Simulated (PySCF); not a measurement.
# BP86/aug-cc-pVDZ run of SiH4Se (SMILES [SiH3][SeH])

Aim: the vertical singlet–triplet gap of SiH4Se at BP86/aug-cc-pVDZ, from 2 runs. Input form: a Python script.

Program for the calculation: PySCF 2.14.0.

## Step 1: The molecule

The species is SiH4Se (6 atoms), meant as a singlet with charge 0. As SMILES, `[SiH3][SeH]`. Geometry: relaxed at PBE0-D4/def2-TZVP.

Bond lengths: Si1–Se2 2.279 Å, Si1–H3 1.484 Å, Si1–H4 1.483 Å, Si1–H5 1.484 Å, Se2–H6 1.469 Å. Angles: Si1–Se2–H6 93.0°, Se2–Si1–H3 111.5°, Se2–Si1–H4 104.9°, Se2–Si1–H5 111.4°, H3–Si1–H4 110.0°, H3–Si1–H5 109.1°, H4–Si1–H5 110.0°.

## Step 2: The energy at BP86/aug-cc-pVDZ

run.py reads:

```python
# [SiH3][SeH]
from pyscf import gto, dft

mol = gto.Mole()
mol.atom = [
    ('Si', (-0.244700, -0.234500, -0.474600)),
    ('Se', (0.898700, -0.252100, 1.496900)),
    ('H', (-1.605500, 0.334200, -0.308700)),
    ('H', (-0.336900, -1.659600, -0.873400)),
    ('H', (0.479900, 0.537800, -1.514300)),
    ('H', (0.850600, 1.210300, 1.627900)),
]
mol.basis = 'aug-cc-pvdz'
mol.max_memory = 1860
mol.verbose = 3
mol.build()

mf = dft.RKS(mol)
mf.xc = 'bp86'
mf.grids.level = 1
mf.conv_tol = 1e-10
mf.kernel()
if not mf.converged:
    mf = mf.newton().run(mf.mo_coeff, mf.mo_occ)

e_final = mf.e_tot
print('Final energy', e_final)
```

The run is started by

```bash
$ OMP_NUM_THREADS=1 python run.py
```

What it wrote:

```text
converged SCF energy = -2693.73540833365
Final energy -2693.735408333654
```

Run time: 4.2 s. Hardware: 1 thread of Arm Neoverse V1, shared host; peak memory 0.29 GiB.

## Step 3: The triplet

input.xyz reads:

```xyz
6

Si    -0.244700    -0.234500    -0.474600
Se     0.898700    -0.252100     1.496900
H     -1.605500     0.334200    -0.308700
H     -0.336900    -1.659600    -0.873400
H      0.479900     0.537800    -1.514300
H      0.850600     1.210300     1.627900
```

run.py reads:

```python
from pyscf import gto, dft

mol = gto.M(
    atom='input.xyz',
    basis='aug-cc-pvdz',
    spin=2,
    max_memory=1860,
    verbose=4,
)

mf = dft.UKS(mol)
mf.xc = 'bp86'
mf.conv_tol = 1e-10
mf.grids.level = 1
mf.kernel()
if not mf.converged:
    mf = mf.newton().run(mf.mo_coeff, mf.mo_occ)

energy = mf.e_tot
print('E(%s) = %.9f' % ('BP86', energy))
```

The run is started by

```bash
$ OMP_NUM_THREADS=1 python run.py
```

What it wrote:

```text
PySCF version 2.14.0

[INPUT] num. atoms = 6
[INPUT] num. electrons = 52
[INPUT] charge = 0
[INPUT] spin (= nelec alpha-beta = 2S) = 2
[INPUT] symmetry False subgroup None
[INPUT] Mole.unit = angstrom
[INPUT] Symbol           X                Y                Z      unit          X                Y                Z       unit  Magmom
[INPUT]  1 Si    -0.244700000000  -0.234500000000  -0.474600000000 AA   -0.462415982681  -0.443140776211  -0.896864018719 Bohr   0.0
[INPUT]  2 Se     0.898700000000  -0.252100000000   1.496900000000 AA    1.698296868147  -0.476399956003   2.828731035861 Bohr   0.0
[INPUT]  3 H     -1.605500000000   0.334200000000  -0.308700000000 AA   -3.033955292989   0.631546470830  -0.583358454653 Bohr   0.0
[INPUT]  4 H     -0.336900000000  -1.659600000000  -0.873400000000 AA   -0.636648731366  -3.136189476328  -1.650486797195 Bohr   0.0
[INPUT]  5 H      0.479900000000   0.537800000000  -1.514300000000 AA    0.906879567179   1.016294709791  -2.861612270429 Bohr   0.0
[INPUT]  6 H      0.850600000000   1.210300000000   1.627900000000 AA    1.607401041555   2.287135528561   3.076285158179 Bohr   0.0

nuclear repulsion = 158.937978849217
number of shells = 37
number of NR pGTOs = 180
number of NR cGTOs = 99
basis = aug-cc-pvdz
ecp = {}

[... 41 lines left out ...]
[... the frontier-level lines of each cycle are left out ...]
[... 11 lines left out ...]
[... 11 lines left out ...]
[... 11 lines left out ...]
[... 11 lines left out ...]
[... 11 lines left out ...]
[... 11 lines left out ...]
[... 5 lines left out ...]

cycle= 15 E= -2693.5579319508  delta_E= -1.82e-07  |g|= 0.000183  |ddm|= 0.0372


cycle= 16 E= -2693.55793200811  delta_E= -5.73e-08  |g|= 2.71e-05  |ddm|= 0.00971


cycle= 17 E= -2693.55793200899  delta_E= -8.87e-10  |g|= 1.59e-05  |ddm|= 0.0017


cycle= 18 E= -2693.55793200925  delta_E= -2.56e-10  |g|= 3.23e-06  |ddm|= 0.000415


cycle= 19 E= -2693.55793200928  delta_E= -2.82e-11  |g|= 1.8e-06  |ddm|= 0.000453


Extra cycle  E= -2693.55793200925  delta_E= 2.68e-11  |g|= 5.77e-06  |ddm|= 0.000144
converged SCF energy = -2693.55793200925  <S^2> = 2.0026698  2S+1 = 3.0017793
E(BP86) = -2693.557932009
```

Wall time 8.7 s (1 thread of Arm Neoverse V1, shared host); peak memory 0.29 GiB.

## Step 4: What came out

At BP86/aug-cc-pVDZ:

| quantity | value |
| --- | --- |
| singlet: total energy | -2693.73541 Eh |
| singlet: dipole moment | 0.84 D |
| singlet: HOMO energy | -6.04 eV |
| singlet: LUMO energy | -1.19 eV |
| singlet: HOMO–LUMO gap | 4.85 eV |
| triplet: total energy | -2693.55793 Eh |
| triplet: dipole moment | 1.69 D |
| triplet: HOMO energy (highest over α and β) | -2.20 eV |
| triplet: ⟨S²⟩ | 2.003 |
| vertical energy of the triplet above the singlet | 4.829 eV |

**Reading.** At this shape the triplet lies 4.83 eV (111 kcal/mol) above the singlet. Mulliken charges (singlet) run from -0.77 on Si1 to +0.32 on H5; in a basis this large or diffuse they mean little. Mulliken charges (triplet) run from -0.71 on Si1 to +0.33 on H4; in a basis this large or diffuse they mean little.
